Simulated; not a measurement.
# RbSi: one candidate of a structure search, part 2 of 3

Aim: relax a trial structure of RbSi and see where it ends.

DFT PBE, scalar-relativistic, plane waves, PAW. Earlier steps stand in the parts before.

**3. A loose first relaxation**

Contents of input.yaml:

```yaml
crystal:
  lattice:
    - [0.0, 5.5890998, 5.5890998]
    - [5.5890998, 0.0, 5.5890998]
    - [5.5890998, 5.5890998, 0.0]
  atoms:
    - { symbol: Rb, position: [0.625, 0.625, 0.625] }
    - { symbol: Rb, position: [0.625, 0.625, 0.125] }
    - { symbol: Rb, position: [0.625, 0.125, 0.625] }
    - { symbol: Rb, position: [0.125, 0.625, 0.625] }
    - { symbol: Si, position: [0.125, 0.125, 0.125] }
    - { symbol: Si, position: [0.125, 0.125, 0.625] }
    - { symbol: Si, position: [0.125, 0.625, 0.125] }
    - { symbol: Si, position: [0.625, 0.125, 0.125] }
basis:
  ecutwfc: 420
kpoints:
  mp_grid: { grid: [4, 4, 4] }
hamiltonian:
  xc: pbe
scf:
  occupations: { method: gaussian, width: 0.1 }
  lower_state_search: "off"
output:
  forces: true
  stress: true
  eigenvalues: true
relax:
  adjacent_minimum: "off"
  f_tol: 0.04
  max_steps: 70
  cell: { stress_tol: 0.4 }
```

Command:

```bash
dft run input.yaml --threads 1 --pin off --max-ram 2560MiB --backend cpu --events-out ev --progress --plain --runs-dir out
```

What it wrote:

```text
Warning: RAYON_NUM_THREADS=1 ignored (pool sized by the plan → 1); use --threads N
Engine: dft, x86_64-unknown-linux-gnu
Pseudopotentials: kind: paw
Pseudopotential: Rb, paw, valence charge 9, recommended cutoff 420 eV (normal), Rb.paw
Pseudopotential: Si, paw, valence charge 4, recommended cutoff 420 eV (normal), Si.paw
Functional definition: PBE
  parameter kappa = 0.804
  parameter beta = 0.06672455060314922
  exchange = pbe_x(kappa = kappa, mu = beta*pi^2/3)
  correlation = pbe_c(beta = beta)
Crystal: 8 atoms, lattice volume = 349.185 Å³
Basis set: ecut = 420 eV, 6855 PW (Γ), exchange–correlation on 108×108×108 points (8 copies of the dense FFT grid, shifted against one another)
Bands: 34, of which v1, the nominal top of the filled ones, is band 26 counted from 1 (25 counted from 0)
Symmetry: 48 space group operations
Space group: Fd-3m (ITA 227), of the structure as read, at distance tolerance 7.0e-5 Å
k-points: 8 of 64
Non-local potential: Rb, projectors of the file, l = 0: 3, l = 1: 2, l = 2: 2
Non-local potential: Si, projectors of the file, l = 0: 2, l = 1: 2, l = 2: 2
PAW form: soft (Blöchl's): semilocal exchange-correlation on the pseudo side does not see the compensation charge
PAW one-centre angular grid: Rb, 110 points (default); XC on 64 Gauss nodes
PAW one-centre angular grid: Si, 110 points (default); XC on 64 Gauss nodes
Initial density: superposition of atomic densities (neutral atoms: chi_scale 0, normalization atom), corrected by the library's trained network
Initial wavefunctions: pseudopotential atomic-orbital guess
Functional: x = pbe(κ = 0.804, μ = 0.2195149727645171), c = pbe(β = 0.06672455060314922)
SCF iter   1: F=—  HF=-15604.151168 eV  |F-HF|=—  |Δ(HF+E_count)|=         —  Δρ=2.92e-3  dr2=8.09e-2  ethr=1.77e-3  ⟨swp⟩=10.9  Hψ=1277  notcnv=0
preconditioner: auto → Kerker (q_TF=auto, 1.986 Å⁻¹)  [metal: Δε(μ)=0.081 eV  Ē_g=9.404 eV  σ=0.100 eV  W_gap=0.42  n_scr=58 (ndim 8)  ℏωp=13.2 eV  f_vac=0.000  D(μ)=12.45/eV (n_scr^D=112)]
SCF iter   2: F=—  HF=-15604.142235 eV  |F-HF|=—  |Δ(HF+E_count)|=   8.93e-3  Δρ=1.81e-3  dr2=3.84e-2  ethr=1.56e-4  ⟨swp⟩=1.2  Hψ=360  notcnv=0
SCF iter   3: F=—  HF=-15604.132849 eV  |F-HF|=—  |Δ(HF+E_count)|=   9.39e-3  Δρ=5.02e-4  dr2=1.23e-3  ethr=7.39e-5  ⟨swp⟩=2.0  Hψ=333  notcnv=0
SCF iter   4: F=—  HF=-15604.133158 eV  |F-HF|=—  |Δ(HF+E_count)|=   3.10e-4  Δρ=1.51e-4  dr2=2.36e-4  ethr=2.37e-6  ⟨swp⟩=2.6  Hψ=400  notcnv=0
SCF iter   5: F=—  HF=-15604.133131 eV  |F-HF|=—  |Δ(HF+E_count)|=   2.71e-5  Δρ=4.87e-5  dr2=1.10e-5  ethr=4.54e-7  ⟨swp⟩=2.0  Hψ=340  notcnv=0
SCF iter   6: F=—  HF=-15604.133062 eV  |F-HF|=—  |Δ(HF+E_count)|=   6.92e-5  Δρ=9.96e-6  dr2=6.76e-7  ethr=2.12e-8  ⟨swp⟩=2.0  Hψ=370  notcnv=0
SCF iter   7: F=-15604.133062 eV  HF=-15604.133062 eV  |F-HF|=2.50e-8  |Δ(HF+E_count)|=   1.32e-7  Δρ=2.99e-6  dr2=3.99e-8  ethr=1.92e-10  ⟨swp⟩=11.0  Hψ=1456  notcnv=0
SCF 1 converged in 7 iterations: F = -15604.133062 eV  dr2 = 3.99e-8
relax step   1: F+E_penalty+E_count = -15604.13306224 eV  Δ(F+E_penalty+E_count) = +0.000e0 eV  max|allowed force component| = 1.040e-28 eV/Å  Δτ_max = 0.0000 Å  P = -3.022 GPa  Ω = 349.185 Å³  (7 SCF iters, dr2 threshold 1.00e-7 eV, accepted)
Crystal: 8 atoms, lattice volume = 316.525 Å³
Basis set: ecut = 420 eV, 6183 PW (Γ), exchange–correlation on 108×108×108 points (8 copies of the dense FFT grid, shifted against one another)
Initial density: handed on by an earlier stage of this run
Initial wavefunctions: those handed on with the density
iter 1 solved again at ethr=2.17e-5 eV; its pass at ethr=3.10e-3 eV (dr2=1.13e-2 eV) is discarded
SCF iter   1: F=—  HF=-15604.725783 eV  |F-HF|=—  |Δ(HF+E_count)|=         —  Δρ=1.27e-3  dr2=1.23e-2  ethr=2.17e-5  ⟨swp⟩=2.2  Hψ=1569  notcnv=0
preconditioner: auto → Resta (q_TF=auto, 2.019 Å⁻¹)  ε∞=3.1  [insulator: Δε(μ)=0.107 eV  Ē_g=9.484 eV  σ=0.100 eV  W_gap=0.55  n_scr=58 (ndim 8)  ℏωp=13.8 eV  f_vac=0.000  D(μ)=9.02/eV (n_scr^D=58)  ε∞_Penn≈3.1]
SCF iter   2: F=—  HF=-15604.724032 eV  |F-HF|=—  |Δ(HF+E_count)|=   1.75e-3  Δρ=6.43e-4  dr2=3.00e-3  ethr=2.17e-5  ⟨swp⟩=1.1  Hψ=273  notcnv=0
SCF iter   3: F=—  HF=-15604.723995 eV  |F-HF|=—  |Δ(HF+E_count)|=   3.71e-5  Δρ=1.29e-4  dr2=1.38e-4  ethr=5.78e-6  ⟨swp⟩=2.0  Hψ=349  notcnv=0
SCF iter   4: F=—  HF=-15604.723980 eV  |F-HF|=—  |Δ(HF+E_count)|=   1.50e-5  Δρ=1.98e-5  dr2=1.89e-6  ethr=2.66e-7  ⟨swp⟩=2.0  Hψ=451  notcnv=0
iter 5 did not close the SCF: its close was put off for the readings that it lacked (scf_convergence_deferred on its scf_iter line)
SCF iter   5: F=-15604.723981 eV  HF=-15604.723980 eV  |F-HF|=4.97e-8  |Δ(HF+E_count)|=   6.17e-7  Δρ=3.76e-6  dr2=6.90e-8  ethr=3.64e-9  ⟨swp⟩=2.0  Hψ=457  notcnv=0
SCF iter   6: F=-15604.723981 eV  HF=-15604.723981 eV  |F-HF|=3.23e-9  |Δ(HF+E_count)|=   6.37e-8  Δρ=8.90e-7  dr2=3.34e-9  ethr=1.33e-10  ⟨swp⟩=3.8  Hψ=1139  notcnv=0
SCF 2 converged in 6 iterations: F = -15604.723981 eV  dr2 = 3.34e-9
relax step   2: F+E_penalty+E_count = -15604.72398054 eV  Δ(F+E_penalty+E_count) = -5.909e-1 eV  max|allowed force component| = 7.832e-29 eV/Å  Δτ_max = 0.0000 Å  P = -2.721 GPa  Ω = 316.525 Å³  energy of the carried Pulay correction = +7.728e-4 eV  (6 SCF iters, dr2 threshold 8.00e-7 eV, accepted)
Crystal: 8 atoms, lattice volume = 271.062 Å³
Basis set: ecut = 420 eV, 5209 PW (Γ), exchange–correlation on 108×108×108 points (8 copies of the dense FFT grid, shifted against one another)
iter 1 solved again at ethr=4.65e-5 eV; its pass at ethr=3.10e-3 eV (dr2=2.42e-2 eV) is discarded
SCF iter   1: F=—  HF=-15605.359584 eV  |F-HF|=—  |Δ(HF+E_count)|=         —  Δρ=2.12e-3  dr2=2.44e-2  ethr=4.65e-5  ⟨swp⟩=1.4  Hψ=1619  notcnv=0
preconditioner: auto → Resta (q_TF=auto, 2.072 Å⁻¹)  ε∞=3.4  [insulator: Δε(μ)=0.242 eV  Ē_g=9.693 eV  σ=0.100 eV  W_gap=0.90  n_scr=50 (ndim 8)  ℏωp=15.0 eV  f_vac=0.000  D(μ)=3.03/eV (n_scr^D=14)  ε∞_Penn≈3.4]
SCF iter   2: F=—  HF=-15605.355942 eV  |F-HF|=—  |Δ(HF+E_count)|=   3.64e-3  Δρ=1.14e-3  dr2=7.29e-3  ethr=4.65e-5  ⟨swp⟩=1.0  Hψ=272  notcnv=0
SCF iter   3: F=—  HF=-15605.355307 eV  |F-HF|=—  |Δ(HF+E_count)|=   6.36e-4  Δρ=1.96e-4  dr2=2.36e-4  ethr=1.40e-5  ⟨swp⟩=2.0  Hψ=346  notcnv=0
SCF iter   4: F=—  HF=-15605.355332 eV  |F-HF|=—  |Δ(HF+E_count)|=   2.48e-5  Δρ=3.01e-5  dr2=3.54e-6  ethr=4.54e-7  ⟨swp⟩=2.0  Hψ=449  notcnv=0
iter 5 did not close the SCF: its close was put off for the readings that it lacked (scf_convergence_deferred on its scf_iter line)
SCF iter   5: F=-15605.355332 eV  HF=-15605.355332 eV  |F-HF|=1.26e-7  |Δ(HF+E_count)|=   3.63e-7  Δρ=7.72e-6  dr2=1.58e-7  ethr=6.81e-9  ⟨swp⟩=2.0  Hψ=490  notcnv=0
SCF iter   6: F=-15605.355332 eV  HF=-15605.355332 eV  |F-HF|=1.01e-8  |Δ(HF+E_count)|=   1.53e-7  Δρ=1.45e-6  dr2=1.13e-8  ethr=3.04e-10  ⟨swp⟩=4.8  Hψ=1218  notcnv=0
SCF 3 converged in 6 iterations: F = -15605.355332 eV  dr2 = 1.13e-8
relax step   3: F+E_penalty+E_count = -15605.35533229 eV  Δ(F+E_penalty+E_count) = -6.314e-1 eV  max|allowed force component| = 1.665e-29 eV/Å  Δτ_max = 0.0000 Å  P = -1.489 GPa  Ω = 271.062 Å³  energy of the carried Pulay correction = +1.985e-3 eV  (6 SCF iters, dr2 threshold 8.00e-7 eV, accepted)
Crystal: 8 atoms, lattice volume = 231.188 Å³
Basis set: ecut = 420 eV, 4573 PW (Γ), exchange–correlation on 108×108×108 points (8 copies of the dense FFT grid, shifted against one another)
iter 1 solved again at ethr=4.27e-5 eV; its pass at ethr=3.10e-3 eV (dr2=2.22e-2 eV) is discarded
SCF iter   1: F=—  HF=-15605.422230 eV  |F-HF|=—  |Δ(HF+E_count)|=         —  Δρ=2.39e-3  dr2=2.25e-2  ethr=4.27e-5  ⟨swp⟩=1.5  Hψ=1662  notcnv=0
preconditioner: auto → Resta (q_TF=auto, 2.128 Å⁻¹)  ε∞=3.7  [insulator: Δε(μ)=0.121 eV  Ē_g=9.926 eV  σ=0.100 eV  W_gap=0.51  n_scr=26 (ndim 8)  ℏωp=16.2 eV  f_vac=0.000  D(μ)=2.14/eV (n_scr^D=14)  ε∞_Penn≈3.7]
SCF iter   2: F=—  HF=-15605.418747 eV  |F-HF|=—  |Δ(HF+E_count)|=   3.48e-3  Δρ=1.32e-3  dr2=7.38e-3  ethr=4.27e-5  ⟨swp⟩=1.0  Hψ=272  notcnv=0
SCF iter   3: F=—  HF=-15605.417826 eV  |F-HF|=—  |Δ(HF+E_count)|=   9.21e-4  Δρ=2.16e-4  dr2=1.67e-4  ethr=1.42e-5  ⟨swp⟩=2.4  Hψ=449  notcnv=0
SCF iter   4: F=—  HF=-15605.417799 eV  |F-HF|=—  |Δ(HF+E_count)|=   2.69e-5  Δρ=2.91e-5  dr2=2.08e-6  ethr=3.21e-7  ⟨swp⟩=2.0  Hψ=449  notcnv=0
iter 5 did not close the SCF: its close was put off for the readings that it lacked (scf_convergence_deferred on its scf_iter line)
SCF iter   5: F=-15605.417800 eV  HF=-15605.417800 eV  |F-HF|=4.22e-8  |Δ(HF+E_count)|=   9.49e-7  Δρ=6.51e-6  dr2=1.29e-7  ethr=3.99e-9  ⟨swp⟩=2.0  Hψ=482  notcnv=0
SCF iter   6: F=-15605.417800 eV  HF=-15605.417800 eV  |F-HF|=6.16e-9  |Δ(HF+E_count)|=   5.66e-8  Δρ=1.67e-6  dr2=8.67e-9  ethr=2.47e-10  ⟨swp⟩=3.1  Hψ=1188  notcnv=0
SCF 4 converged in 6 iterations: F = -15605.417800 eV  dr2 = 8.67e-9
relax step   4: F+E_penalty+E_count = -15605.41780035 eV  Δ(F+E_penalty+E_count) = -6.247e-2 eV  max|allowed force component| = 1.027e-28 eV/Å  Δτ_max = 0.0000 Å  P = +1.421 GPa  Ω = 231.188 Å³  energy of the carried Pulay correction = +3.204e-3 eV  (6 SCF iters, dr2 threshold 8.00e-7 eV, accepted)
Crystal: 8 atoms, lattice volume = 249.082 Å³
Basis set: ecut = 420 eV, 4909 PW (Γ), exchange–correlation on 108×108×108 points (8 copies of the dense FFT grid, shifted against one another)
iter 1 solved again at ethr=1.11e-5 eV; its pass at ethr=3.10e-3 eV (dr2=5.77e-3 eV) is discarded
SCF iter   1: F=—  HF=-15605.480232 eV  |F-HF|=—  |Δ(HF+E_count)|=         —  Δρ=1.15e-3  dr2=5.76e-3  ethr=1.11e-5  ⟨swp⟩=2.0  Hψ=1596  notcnv=0
preconditioner: auto → Resta (q_TF=auto, 2.101 Å⁻¹)  ε∞=3.5  [insulator: Δε(μ)=0.169 eV  Ē_g=9.848 eV  σ=0.100 eV  W_gap=0.64  n_scr=50 (ndim 8)  ℏωp=15.6 eV  f_vac=0.000  D(μ)=2.45/eV (n_scr^D=14)  ε∞_Penn≈3.5]
SCF iter   2: F=—  HF=-15605.479496 eV  |F-HF|=—  |Δ(HF+E_count)|=   7.35e-4  Δρ=6.41e-4  dr2=1.94e-3  ethr=1.11e-5  ⟨swp⟩=1.1  Hψ=273  notcnv=0
SCF iter   3: F=—  HF=-15605.479351 eV  |F-HF|=—  |Δ(HF+E_count)|=   1.45e-4  Δρ=1.15e-4  dr2=4.53e-5  ethr=3.73e-6  ⟨swp⟩=2.2  Hψ=442  notcnv=0
SCF iter   4: F=—  HF=-15605.479296 eV  |F-HF|=—  |Δ(HF+E_count)|=   5.47e-5  Δρ=2.31e-5  dr2=1.33e-6  ethr=8.71e-8  ⟨swp⟩=2.2  Hψ=469  notcnv=0
iter 5 did not close the SCF: its close was put off for the readings that it lacked (scf_convergence_deferred on its scf_iter line)
SCF iter   5: F=-15605.479296 eV  HF=-15605.479296 eV  |F-HF|=9.13e-10  |Δ(HF+E_count)|=   2.74e-8  Δρ=5.39e-6  dr2=8.76e-8  ethr=2.55e-9  ⟨swp⟩=2.1  Hψ=466  notcnv=0
SCF iter   6: F=-15605.479296 eV  HF=-15605.479296 eV  |F-HF|=2.82e-9  |Δ(HF+E_count)|=   1.15e-8  Δρ=1.13e-6  dr2=5.19e-9  ethr=1.68e-10  ⟨swp⟩=2.9  Hψ=1008  notcnv=0
SCF 5 converged in 6 iterations: F = -15605.479296 eV  dr2 = 5.19e-9
relax step   5: F+E_penalty+E_count = -15605.47929613 eV  Δ(F+E_penalty+E_count) = -6.150e-2 eV  max|allowed force component| = 2.473e-29 eV/Å  Δτ_max = 0.0000 Å  P = -0.203 GPa  Ω = 249.082 Å³  energy of the carried Pulay correction = +2.637e-3 eV  (6 SCF iters, dr2 threshold 8.00e-7 eV, accepted)
Basis set: ecut = 420 eV, 4909 PW (Γ), exchange–correlation on 96×96×96 points (8 copies of the dense FFT grid, shifted against one another)
Initial wavefunctions: pseudopotential atomic-orbital guess (no wavefunctions were taken with the density)
iter 1 solved again at ethr=8.07e-7 eV; its pass at ethr=3.10e-3 eV (dr2=4.20e-4 eV) is discarded
SCF iter   1: F=—  HF=-15605.478541 eV  |F-HF|=—  |Δ(HF+E_count)|=         —  Δρ=4.73e-5  dr2=5.33e-7  ethr=8.07e-7  ⟨swp⟩=3.0  Hψ=2176  notcnv=0
eigensolver tolerance schedule: the retry pair's looser diagonalisation over-reported the residual by 787.10 of it (diagonalisation noise at 0.26 of the residual, at the tolerance the schedule requests for it); recorded, not acted on — ethr = c·dr2/N_el stays at c = 1.0e-1
preconditioner: auto → Resta (q_TF=auto, 2.101 Å⁻¹)  ε∞=3.5  [insulator: Δε(μ)=0.168 eV  Ē_g=9.833 eV  σ=0.100 eV  W_gap=0.63  n_scr=50 (ndim 8)  ℏωp=15.6 eV  f_vac=0.000  D(μ)=2.34/eV (n_scr^D=14)  ε∞_Penn≈3.5]
SCF iter   2: F=—  HF=-15605.478403 eV  |F-HF|=—  |Δ(HF+E_count)|=   1.39e-4  Δρ=2.43e-5  dr2=1.37e-7  ethr=1.02e-9  ⟨swp⟩=2.8  Hψ=511  notcnv=0
iter 3 did not close the SCF: its close was put off for the readings that it lacked (scf_convergence_deferred on its scf_iter line)
SCF iter   3: F=-15605.478405 eV  HF=-15605.478405 eV  |F-HF|=2.63e-9  |Δ(HF+E_count)|=   1.88e-6  Δρ=1.26e-6  dr2=1.27e-9  ethr=2.63e-10  ⟨swp⟩=2.0  Hψ=481  notcnv=0
iter 4 did not close the SCF: its close was put off for the readings that it lacked (scf_convergence_deferred on its scf_iter line)
SCF iter   4: F=-15605.478405 eV  HF=-15605.478405 eV  |F-HF|=1.31e-10  |Δ(HF+E_count)|=   2.82e-9  Δρ=3.81e-7  dr2=1.59e-10  ethr=2.44e-12  ⟨swp⟩=2.0  Hψ=484  notcnv=0
iter 5 did not close the SCF: its close was put off for the readings that it lacked (scf_convergence_deferred on its scf_iter line)
SCF iter   5: F=-15605.478405 eV  HF=-15605.478405 eV  |F-HF|=5.46e-12  |Δ(HF+E_count)|=  1.60e-10  Δρ=3.77e-8  dr2=3.84e-12  ethr=1.00e-12  ⟨swp⟩=2.1  Hψ=481  notcnv=0
SCF iter   6: F=-15605.478405 eV  HF=-15605.478405 eV  |F-HF|=7.28e-12  |Δ(HF+E_count)|=  9.09e-12  Δρ=1.03e-8  dr2=3.54e-13  ethr=1.00e-12  ⟨swp⟩=1.6  Hψ=661  notcnv=0
SCF 6 converged in 6 iterations: F = -15605.478405 eV  dr2 = 3.54e-13
relax step   6: F+E_penalty+E_count = -15605.47840474 eV  Δ(F+E_penalty+E_count) = +8.914e-4 eV  max|allowed force component| = 2.805e-29 eV/Å  Δτ_max = 0.0000 Å  P = -0.206 GPa  Ω = 249.082 Å³  stress off target by 2.06e-1 GPa  SCF on the basis re-selected at this cell (its energy is not comparable with the rows above)  (6 SCF iters)
basis re-selected at this cell: Δ(F+E_penalty+E_count) = +8.914e-4 eV, ΔP = -0.003 GPa vs the last step (what re-selecting the basis moved, of the pressure what is left beyond the Pulay correction that the steps carried, after the strain that the cell walked since its last selection, with what the two solves' SCF thresholds leave and, on support functions, any second-order correction that the steps lacked; it is no measure of the basis error at this ecutwfc). The dense FFT grid was sized anew with the basis: this SCF ran on 48×48×48 points, the steps before it on 54×54×54, so part of this shift can come from that change (see relax.cell in the input reference). This SCF's stress stands 2.06e-1 GPa from its target on what of the cell is left free (relax.cell.stress_tol is 4.00e-1 GPa) and its largest allowed force component is 2.81e-29 eV/Å (relax.f_tol is 4.00e-2 eV/Å): within both
SCF converged after 6 iterations
Free energy (F): -15605.478405 eV
Harris-Foulkes:  -15605.478405 eV  (|F-HF|=7.28e-12)
Internal energy: -15605.466713 eV  (E = F + TS)
E sigma→0 (E₀):  -15605.472559 eV
Entropy (-TS):   -0.011692 eV (-1.461 meV/atom)
Fermi energy:    5.815596 eV
--- Per-component energies (eV) ---
  E_band       = -284.210720
  E_kinetic    = 915.819206
  E_local      = -2287.083135  (includes V_loc(G=0)·N_el)
  E_nonlocal   = 796.882925
  E_hartree    = 584.857776
  E_xc         = -736.494399
  E_vxc        = -725.587309  (∫ρ·V_xc dr)
  E_paw        = -12519.245522  (= ΣΔE_a)
  E_vpaw       = -153.957979  (= ΣTr[D̂ρ^β])
  E_aug_tail   = 0.000027  (compensation charges beyond the density's cutoff)
  E_ewald      = -2360.203591
  E_smearing   = -0.011692  (= −TS)
  E_closure    = 0.000000  (closes the sum)
  Σ components = -15605.478405   (vs F -15605.478405, Δ=0.00e0)
--- Forces (eV/Å), atoms counted from 1 ---
  atom   1  Rb     0.00000000    -0.00000000     0.00000000
  atom   2  Rb     0.00000000    -0.00000000    -0.00000000
  atom   3  Rb     0.00000000    -0.00000000    -0.00000000
  atom   4  Rb     0.00000000    -0.00000000    -0.00000000
  atom   5  Si    -0.00000000     0.00000000     0.00000000
  atom   6  Si    -0.00000000     0.00000000     0.00000000
  atom   7  Si     0.00000000    -0.00000000     0.00000000
  atom   8  Si    -0.00000000     0.00000000    -0.00000000
  max |Σ_I F_I| component: 7.85e-29 eV/Å
--- Stress (GPa, compression-positive) ---
       -0.206386       0.000000       0.000000
        0.000000      -0.206386       0.000000
        0.000000       0.000000      -0.206386
  P = ⅓ Tr σ = -0.2064 GPa (-2.064 kbar)
--- Band table (eV; the first three rows and the last of 8) ---
  k-point 0: bands = ["-22.5671", "-22.3486", "-22.3486", "-22.3486", "-8.0036", "-7.0448", "-7.0448", "-7.0448", "-6.6824", "-6.6824", "-6.1347", "-6.1347", "-6.1347", "-6.0333", "-6.0333", "-6.0333", "-2.1724", "0.0092", "0.0092", "0.0092", "3.1979", "4.6440", "4.6440", "4.6440", "5.5474", "5.5474", "5.7887", "7.2911", "7.2911", "7.2911", "8.1642", "8.1642", "8.1642", "8.8489"]
  k-point 1: bands = ["-22.5449", "-22.3723", "-22.3487", "-22.3487", "-7.8720", "-7.0323", "-6.9835", "-6.9835", "-6.6461", "-6.6461", "-6.3666", "-6.2047", "-6.2047", "-6.0879", "-6.0879", "-6.0325", "-1.9138", "-0.3689", "0.0925", "0.0925", "3.5810", "4.4594", "4.6691", "4.6691", "5.3475", "5.3475", "6.3235", "7.0335", "7.0335", "7.7995", "7.9547", "7.9547", "8.0162", "8.1946"]
  k-point 2: bands = ["-22.5137", "-22.4050", "-22.3488", "-22.3488", "-7.7082", "-6.9464", "-6.9261", "-6.9261", "-6.7002", "-6.4664", "-6.4664", "-6.4571", "-6.4571", "-6.0994", "-6.0994", "-6.0318", "-1.4869", "-0.8747", "0.1796", "0.1796", "3.4355", "4.5960", "4.5960", "5.5098", "5.5258", "5.5258", "6.1671", "6.1671", "6.4293", "7.0365", "7.8867", "8.6400", "8.6400", "8.7413"]
  k-point 7: bands = ["-22.4597", "-22.4597", "-22.3490", "-22.3490", "-7.3664", "-7.3664", "-6.7989", "-6.7989", "-6.6074", "-6.6074", "-6.5039", "-6.5039", "-6.2221", "-6.2221", "-6.1896", "-6.1896", "-1.0633", "-1.0633", "0.0570", "0.0570", "4.4444", "4.4444", "4.4933", "4.4933", "5.6046", "5.6046", "6.0434", "6.0434", "6.9111", "6.9111", "8.0830", "8.0830", "8.3430", "8.3430"]
--- Relaxed structure (5 steps of the walk, 5 accepted, 1 SCFs on fresh bases) ---
  F+E_penalty+E_count = -15605.47840474 eV   max|allowed force component| = 2.805e-29 eV/Å   (the final SCF, on the basis selected at the relaxed cell)
  cell:  # Å, volume = 249.0818 Å³
    - [-1.1974124277304632e-33, 4.993871483508364, 4.993871483508364]
    - [4.993871483508364, -6.576214529955875e-34, 4.993871483508364]
    - [4.993871483508364, 4.993871483508364, 4.633603942414422e-34]
  atoms:
    - { symbol: Rb, position: [0.625, 0.625, 0.625] }
    - { symbol: Rb, position: [0.625, 0.625, 0.125] }
    - { symbol: Rb, position: [0.625, 0.125, 0.625] }
    - { symbol: Rb, position: [0.125, 0.625, 0.625] }
    - { symbol: Si, position: [0.125, 0.125, 0.125] }
    - { symbol: Si, position: [0.125, 0.125, 0.625] }
    - { symbol: Si, position: [0.125, 0.625, 0.125] }
    - { symbol: Si, position: [0.625, 0.125, 0.125] }
```

Wall time 91 s (1 thread of Intel Xeon at 2.50GHz (Skylake/Cascade Lake), shared host); peak memory 0.55 GiB.

The steps of the relaxation:

| step | energy from step 1 (eV/cell) | largest force component (eV/Å) | pressure (GPa) | volume (Å³) |
| --- | --- | --- | --- | --- |
| 1 | 0.0000 | 0.0000 | -3.02 | 349.19 |
| 2 | -0.5909 | 0.0000 | -2.72 | 316.53 |
| 3 | -1.2223 | 0.0000 | -1.49 | 271.06 |
| 4 | -1.2847 | 0.0000 | 1.42 | 231.19 |
| 5 | -1.3462 | 0.0000 | -0.20 | 249.08 |
| 6 | -1.3453 | 0.0000 | -0.21 | 249.08 |

Step 1 is the start. Step 6 repeats the geometry before it on a plane-wave basis chosen anew for that cell, so its energy need not be comparable with the rows above.

Lengths and angles in the start's conventional setting:

|  | before | after | change |
| --- | --- | --- | --- |
| a (Å) | 11.178 | 9.988 | -10.6 % |
| b (Å) | 11.178 | 9.988 | -10.6 % |
| c (Å) | 11.178 | 9.988 | -10.6 % |
| volume (Å³/atom) | 43.65 | 31.14 | -28.7 % |
| shortest distance (Å) | 3.952 | 3.531 | -10.6 % |
| space group (0.01 Å) | Fd-3m | Fd-3m | same |

Forces and stress were held to the start's 48 operations: a distortion of lower symmetry was not tested.

[end of part 2 of 3]
